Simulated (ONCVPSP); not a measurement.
**Pseudopotential generation for W: ONCV, PBE**

Task: generate the file, and judge it by its errors in other configurations, its logarithmic derivatives, its ghosts and its cutoff.

The numbers are computed with ONCVPSP 4.0.1.1 (patched build) (PBE, scalar-relativistic, spin-unpolarised reference atom).

## (1) Starting point

The settings as typed:

| Item | Value |
| --- | --- |
| element | tungsten (W, Z = 74) |
| type | optimised norm-conserving Vanderbilt (ONCV) |
| frozen core | [Kr] 4d10 4f14 |
| valence charge | 14 |
| reference configuration | 5s2 5p6 5d4 (charge +2) |
| partial waves | 5s: rc 1.55 bohr, ncon 5, nbas 8, qcut 6.5 1/bohr, 1 projector; 5p: rc 1.50 bohr, ncon 4, nbas 9, qcut 8.9 1/bohr, 2 projectors, debl 0.9 Ha; 5d: rc 1.90 bohr, ncon 4, nbas 8, qcut 7.1 1/bohr, 2 projectors, debl 1.2 Ha |
| local potential | polynomial inside 0.95 bohr (lpopt 1, dvloc0 0 Ha) |
| core correction | not asked for |

The outer shells as boxes (Hund's rule for the drawing; the calculation is spin-unpolarised):

```
[Kr] core
4d [↑↓][↑↓][↑↓][↑↓][↑↓]
4f [↑↓][↑↓][↑↓][↑↓][↑↓][↑↓][↑↓]
5s [↑↓]
5p [↑↓][↑↓][↑↓]
5d [↑ ][↑ ][↑ ][↑ ][  ]
```

## (2) Generating the potential

The input, W.dat:

```
# ATOM AND REFERENCE CONFIGURATION
# atsym  z   nc   nv     iexc    psfile
  W 74.00   10    3        4      upf
#
#   n    l    f
    1    0    2.00
    2    0    2.00
    2    1    6.00
    3    0    2.00
    3    1    6.00
    3    2   10.00
    4    0    2.00
    4    1    6.00
    4    2   10.00
    4    3   14.00
    5    0    2.00
    5    1    6.00
    5    2    4.00
#
# PSEUDOPOTENTIAL AND OPTIMIZATION
# lmax
    2
#
#   l,   rc,      ep,       ncon, nbas, qcut
    0    1.55    0.00    5    8    6.50
    1    1.50    0.00    4    9    8.90
    2    1.90    0.00    4    8    7.10
#
# LOCAL POTENTIAL
# lloc, lpopt,  rc(5),   dvloc0
    4    1    0.95    0.00
#
# VANDERBILT-KLEINMAN-BYLANDER PROJECTORs
# l, nproj, debl
    0    1    0.40
    1    2    0.90
    2    2    1.20
#
# MODEL CORE CHARGE
# icmod, fcfact, rcfact
    0    0.00    0.00
#
# LOG DERIVATIVE ANALYSIS
# epsh1, epsh2, depsh
   -5.00    5.00    0.04
#
# OUTPUT GRID
# rlmax, drl
    6.00    0.01
#
# TEST CONFIGURATIONS
# ncnf
    4
# nvcnf
#   n    l    f
    4
    5    0    2.00
    5    1    6.00
    5    2    4.00
    6    0    2.00
#
    4
    5    0    2.00
    5    1    6.00
    5    2    4.00
    6    0    1.00
#
    3
    5    0    2.00
    5    1    6.00
    5    2    3.00
#
    4
    5    0    1.00
    5    1    6.00
    5    2    4.00
    6    0    2.00
#
```

Started as:

```console
$ oncvpsp.x < W.dat > W.out
```

The output, W.out (without the consistency checks and plot data):

```text
ONCVPSP  (Optimized Norm-Conservinng Vanderbilt PSeudopotential)
scalar-relativistic version 4.0.1.1, modified

#   n    l    f        energy (Ha)
    1    0    2.00    -2.5546126E+03
    2    0    2.00    -4.4140400E+02
    2    1    6.00    -3.8606034E+02
    3    0    2.00    -1.0211384E+02
    3    1    6.00    -8.5727382E+01
    3    2   10.00    -6.6893733E+01
    4    0    2.00    -2.1535836E+01
    4    1    6.00    -1.6161812E+01
    4    2   10.00    -9.3535645E+00
    4    3   14.00    -1.8114346E+00
    5    0    2.00    -3.4967952E+00
    5    1    6.00    -2.1792232E+00
    5    2    4.00    -7.3062511E-01

Reference configufation results
  iterations    28
  all-electron total energy (Ha)   -1.61416107D+04

Begin loop to  construct optimized pseudo wave functions
and semi-local pseudopoentials for all angular momenta

Calculating optimized projector #   1

 for l=   0

    Fraction of norm inside rc  0.908053
    Optimizing pswf for qcut=   6.49 a_B^-1,  ecut=  21.05 Ha
    Residual kinetic energy error=  2.51D-03 Ha

    Energy error per electron        Cutoff
         Ha          eV             Ha
         0.01000     0.27211       17.68
         0.00100     0.02721       35.26
         0.00010     0.00272       67.00
         0.00001     0.00027       76.29

WARNING wellstate: negative energy specified for n= 6 l=  1
WARNING scattering state with energy  0.25000000
WARNING will be used for the first projector

   Wellstate for l =  1  n =  7
     eigenvalue =   0.2500
     asymptotic potential =   0.7500
     half-point radius =  4.7907

Calculating optimized projector #   1

 for l=   1

    Fraction of norm inside rc  0.752384
    Optimizing pswf for qcut=   8.90 a_B^-1,  ecut=  39.62 Ha
    Residual kinetic energy error=  3.07D-06 Ha

    Energy error per electron        Cutoff
         Ha          eV             Ha
         0.01000     0.27211       21.14
         0.00100     0.02721       28.28
         0.00010     0.00272       33.24
         0.00001     0.00027       37.62

Calculating optimized projector #   2

 for l=   1

    Fraction of norm inside rc  0.037663
    Optimizing pswf for qcut=   8.90 a_B^-1,  ecut=  39.62 Ha
    Residual kinetic energy error=  1.37D-06 Ha

    Energy error per electron        Cutoff
         Ha          eV             Ha
         0.01000     0.27211        8.86
         0.00100     0.02721       24.43
         0.00010     0.00272       31.07
         0.00001     0.00027       35.98

   Wellstate for l =  2  n =  6
     eigenvalue =   0.4694
     asymptotic potential =   0.9694
     half-point radius =  2.9968

Calculating optimized projector #   1

 for l=   2

    Fraction of norm inside rc  0.585044
    Optimizing pswf for qcut=   7.10 a_B^-1,  ecut=  25.17 Ha
    Residual kinetic energy error=  1.24D-07 Ha

    Energy error per electron        Cutoff
         Ha          eV             Ha
         0.01000     0.27211       11.24
         0.00100     0.02721       15.15
         0.00010     0.00272       18.41
         0.00001     0.00027       21.21

Calculating optimized projector #   2

 for l=   2

    Fraction of norm inside rc  0.156461
    Optimizing pswf for qcut=   7.10 a_B^-1,  ecut=  25.17 Ha
    Residual kinetic energy error=  1.83D-07 Ha

    Energy error per electron        Cutoff
         Ha          eV             Ha
         0.01000     0.27211       11.21
         0.00100     0.02721       15.19
         0.00010     0.00272       18.22
         0.00001     0.00027       20.50

Construct Vanderbilt / Kleinmman-Bylander projectors

B matrix Hermiticity error, ll=   1
   1   2   -2.5960E-04

  Orthonormal projector coefficients  1.2924E+01  1.7230E+00

B matrix Hermiticity error, ll=   2
   1   2    1.2914E-04

  Orthonormal projector coefficients  6.4653E+00  6.1696E-01

Pseudoatom total energy  -66.896811

Diagnostic tests using Vanderbilt-Kleinman-Bylander pseudopotentials
  1 or more projectors used as specified by nproj input data

   l    rcore       rmatch      e in        delta e   norm test  slope test

   0   1.5558599   1.6030992  -3.4967952  -0.0000023   0.9999972   0.9999957

   1   1.5010066   1.5465804  -2.1792232  -0.0000109   1.0001539   1.0001747
   1   1.5010066   1.5465804   0.2500000   0.0000168   1.0004578   1.0004578

   2   1.9067855   1.9646796  -0.7306251   0.0000004   1.0000713   1.0000826
   2   1.9067855   1.9646796   0.4693749   0.0000042   1.0002552   1.0002552

 Testing for bound ghosts
   n   l    E NL Schr. Eq   E Basis Diag.   E Cutoff

   1   0       -3.496797       -3.496777     78.46

   2   1       -2.179234       -2.179171    175.54

   3   2       -0.730625       -0.729374     94.66

 Testing for highly-localized positive-energy ghosts
       l    <radius>/rc     E Basis Diag.   E Cutoff

       0        0.228327       -2.996547     78.46  WARNING - GHOST(+)

       1        0.933057       11.135532    175.54  WARNING - GHOST(+)

Test configuration 0

   n   l     f        eae           eps        diff
   1   0  2.0000-2554.61257383
   2   0  2.0000 -441.40399517
   2   1  6.0000 -386.06033646
   3   0  2.0000 -102.11383988
   3   1  6.0000  -85.72738216
   3   2 10.0000  -66.89373317
   4   0  2.0000  -21.53583630
   4   1  6.0000  -16.16181158
   4   2 10.0000   -9.35356450
   4   3 14.0000   -1.81143461
   5   0  2.0000   -3.49679521   -3.49679748   -2.28D-06
   5   1  6.0000   -2.17922323   -2.17923412   -1.09D-05
   5   2  4.0000   -0.73062511   -0.73062466    4.43D-07

    Total energies and differences
      AE_ref= -1.61416107D+04  AE_tst= -1.61416107D+04  dif=  0.00D+00
      PS_ref= -6.68968106D+01  PS_tst= -6.68968106D+01  dif=  7.11D-14
      PSP excitation error= -7.11D-14

Test configuration 1

psatom: WARNING lschvkbb convergence error n,l,iter=   2   0   2
ea(ii),et,emin,emax -7.086890E-01 -7.795579E-01 -7.795579E-01 -7.795579E-01
run_config: WARNING for fully non-local PS atom, stg. 2
 WARNING no output for configuration 2

Test configuration 2

psatom: WARNING lschvkbb convergence error n,l,iter=   2   0   2
ea(ii),et,emin,emax -7.086890E-01 -7.795579E-01 -7.795579E-01 -7.795579E-01
run_config: WARNING for fully non-local PS atom, stg. 2
 WARNING no output for configuration 3

Test configuration 3

   n   l     f        eae           eps        diff
   1   0  2.0000-2555.09139038
   2   0  2.0000 -441.88462466
   2   1  6.0000 -386.54100199
   3   0  2.0000 -102.59157382
   3   1  6.0000  -86.20512918
   3   2 10.0000  -67.37199265
   4   0  2.0000  -22.01305344
   4   1  6.0000  -16.63916079
   4   2 10.0000   -9.83111873
   4   3 14.0000   -2.28795387
   5   0  2.0000   -3.96754052   -3.96963282   -2.09D-03
   5   1  6.0000   -2.63955155   -2.64100587   -1.45D-03
   5   2  3.0000   -1.14320517   -1.14349212   -2.87D-04

    Total energies and differences
      AE_ref= -1.61416107D+04  AE_tst= -1.61406779D+04  dif=  9.33D-01
      PS_ref= -6.68968106D+01  PS_tst= -6.59637903D+01  dif=  9.33D-01
      PSP excitation error= -2.42D-04

Test configuration 4

psatom: WARNING lschvkbb convergence error n,l,iter=   2   0   2
ea(ii),et,emin,emax -1.064912E+00 -1.171404E+00 -1.171404E+00 -1.171404E+00
run_config: WARNING for fully non-local PS atom, stg. 2
 WARNING no output for configuration 5
```

It took 4.9 s on 1 thread of Neoverse-N1, shared host.

The projector energies used in the p channel were -2.179, 0.250 Ha; the program set a typed value aside.

Partial waves on a coarse radial grid (AE all-electron, PS pseudo):

| r (bohr) | 5s AE | 5s PS | 5d AE | 5d PS |
| --- | --- | --- | --- | --- |
| 0.095 | 0.0903 | 0.0543 | 0.2169 | 0.0013 |
| 0.190 | 0.2759 | 0.1260 | 0.0732 | 0.0100 |
| 0.285 | -0.4215 | 0.2252 | -0.2282 | 0.0324 |
| 0.380 | -0.6094 | 0.3523 | -0.3484 | 0.0723 |
| 0.475 | -0.2864 | 0.4998 | -0.2852 | 0.1306 |
| 0.570 | 0.2022 | 0.6570 | -0.1241 | 0.2055 |
| 0.665 | 0.6353 | 0.8111 | 0.0667 | 0.2926 |
| 0.760 | 0.9349 | 0.9474 | 0.2493 | 0.3857 |
| 0.855 | 1.0981 | 1.0490 | 0.4068 | 0.4785 |
| 0.950 | 1.1517 | 1.1013 | 0.5339 | 0.5647 |
| 1.045 | 1.1282 | 1.0977 | 0.6310 | 0.6394 |
| 1.140 | 1.0560 | 1.0437 | 0.7010 | 0.6995 |
| 1.235 | 0.9570 | 0.9539 | 0.7477 | 0.7435 |
| 1.330 | 0.8469 | 0.8466 | 0.7754 | 0.7716 |
| 1.425 | 0.7362 | 0.7362 | 0.7877 | 0.7852 |
| 1.520 | 0.6309 | 0.6309 | 0.7879 | 0.7866 |
| 1.615 | 0.5348 | 0.5348 | 0.7786 | 0.7781 |
| 1.710 | 0.4493 | 0.4493 | 0.7622 | 0.7620 |
| 1.805 | 0.3746 | 0.3746 | 0.7404 | 0.7404 |
| 1.900 | 0.3105 | 0.3105 | 0.7148 | 0.7147 |
| 1.995 | 0.2560 | 0.2560 | 0.6864 | 0.6864 |
| 2.090 | 0.2102 | 0.2102 | 0.6563 | 0.6562 |
| 2.185 | 0.1719 | 0.1719 | 0.6251 | 0.6251 |
| 2.280 | 0.1402 | 0.1402 | 0.5934 | 0.5934 |
| 2.375 | 0.1140 | 0.1140 | 0.5617 | 0.5617 |
| 2.470 | 0.0924 | 0.0924 | 0.5303 | 0.5303 |

## (3) Transferability, from the output's test configurations

3 tests gave no usable energy difference (5s2 5p6 5d4 6s2; 5s2 5p6 5d4 6s1; 5s1 5p6 5d4 6s2).

The tests as a table, with energies relative to 5s2 5p6 5d4.

| valence configuration | charge | ΔE all-electron (eV) | error AE − PS (meV) |
| --- | --- | --- | --- |
| 5s2 5p6 5d3 | +3 | 25.382 | -6.6 |

## (4) Logarithmic derivatives

Taken from the files of the generation run. The phase is arctan(r·R′/R) of the radial function R, unwrapped, with energies in Ha. A pole is an energy at which the radial function vanishes at the test radius. The pseudo phase is shifted by a multiple of π to meet the all-electron one at the reference energy. Levels narrower than the energy grid can be missing from the poles. The last column is the largest difference on the grid between −0.5 and +0.5 Ha.

| channel | radius (bohr) | reference (Ha) | poles AE | poles PS | window around the reference with phases within 0.05 rad (Ha) | largest difference near zero (rad) |
| --- | --- | --- | --- | --- | --- | --- |
| s | 1.57 | -3.50 | -2.71 | -3.06, -2.58 | below -3.1 | 3.102 |
| p | 1.52 | -2.18 | -0.54 | -0.54 | below 4.3 | 0.000 |
| d | 1.93 | -0.73 | 0.40 | 0.40 | the whole range | 0.000 |

Phases (rad) along the scan:

| E (Ha) | s AE | s PS | p AE | p PS |
| --- | --- | --- | --- | --- |
| -4.96 | 0.874 | 0.854 | 1.093 | 1.093 |
| -4.48 | 0.332 | 0.287 | 0.982 | 0.982 |
| -4.00 | -0.770 | -0.790 | 0.780 | 0.780 |
| -3.52 | -1.297 | -1.297 | 0.361 | 0.361 |
| -3.04 | -1.493 | -1.631 | -0.377 | -0.377 |
| -2.56 | -1.598 | -4.716 | -0.964 | -0.964 |
| -2.08 | -1.670 | -4.790 | -1.250 | -1.250 |
| -1.60 | -1.730 | -4.849 | -1.400 | -1.400 |
| -1.12 | -1.790 | -4.904 | -1.493 | -1.493 |
| -0.64 | -1.857 | -4.964 | -1.559 | -1.559 |
| -0.16 | -1.942 | -5.036 | -1.612 | -1.612 |
| 0.32 | -2.065 | -5.136 | -1.658 | -1.658 |
| 0.80 | -2.265 | -5.289 | -1.703 | -1.704 |
| 1.28 | -2.629 | -5.560 | -1.752 | -1.752 |
| 1.76 | -3.223 | -6.057 | -1.808 | -1.808 |
| 2.24 | -3.788 | -6.702 | -1.879 | -1.879 |
| 2.72 | -4.116 | -7.144 | -1.980 | -1.981 |
| 3.20 | -4.296 | -7.381 | -2.139 | -2.145 |
| 3.68 | -4.405 | -7.516 | -2.425 | -2.442 |
| 4.16 | -4.477 | -7.601 | -2.952 | -2.995 |
| 4.64 | -4.529 | -7.661 | -3.598 | -3.651 |

## (5) Plane-wave cutoff and ghosts

From the same output: the cutoffs (Ha) at which the residual kinetic energy of the hardest occupied pseudo-wave falls to 1 and 0.1 mHa per electron are 35 Ha and 67 Ha.

The program's own ghost test: no bound ghost flagged; GHOST(+) flagged for s at -81.5 eV, p at 303.0 eV.

Cutoff (Ha) at which the first wave of each channel reaches a given error (Ha per electron):

| error | s | p | d |
| --- | --- | --- | --- |
| 1.0e-02 | 17.7 | 21.1 | 11.2 |
| 3.2e-03 | 20.4 | 25.0 | 13.2 |
| 1.0e-03 | 35.3 | 28.3 | 15.1 |
| 3.2e-04 | 59.6 | 30.9 | 16.8 |
| 1.0e-04 | 67.0 | 33.2 | 18.4 |
| 3.2e-05 | 72.0 | 35.3 | 19.8 |
| 1.0e-05 | 76.3 | 37.6 | 21.2 |

## (6) Outcome

| quantity | value |
| --- | --- |
| cutoffs for 1 and 0.1 mHa per electron, occupied waves | 35 Ha and 67 Ha |
| bound ghosts | none below the valence levels; a pole at negative energy in s is suspect |
| GHOST(+) flags | s at -82 eV, p at 303 eV |
| largest test error (AE − PS) | -6.6 meV, for 5s2 5p6 5d3 (3 tests unsolved) |
| largest phase difference near zero energy, channels read | 3.102 rad |
| projector energies reset by the program | p: -2.179, 0.250 Ha |

What this shows: By total energies transferability is good where solved: the largest error is 6.6 meV on 25.4 eV, for 5s2 5p6 5d3. Of the tests 3 gave no usable energy difference, which is a warning in itself. The potential is hard: the looser tolerance needs 35 Ha. At the looser tolerance the 5s wave is the slowest; 5p needs 28 Ha. The ghost test, which looks below the valence levels, finds nothing, but the pseudo curve has an extra pole at negative energy (s at -3.06 Ha): a spurious bound state among the atom's levels is likely, and the file can't be cleared. Near zero energy the largest phase difference among the channels read is 3.10 rad, in the s channel. A step near π is an extra or missing state, not a misfit of shape. The pseudo curves have a pole with no partner nearby in the atom's: s at -3.06 Ha. The program also flags highly localised states, GHOST(+) (s, p). All of this concerns the isolated atom, not yet a solid.
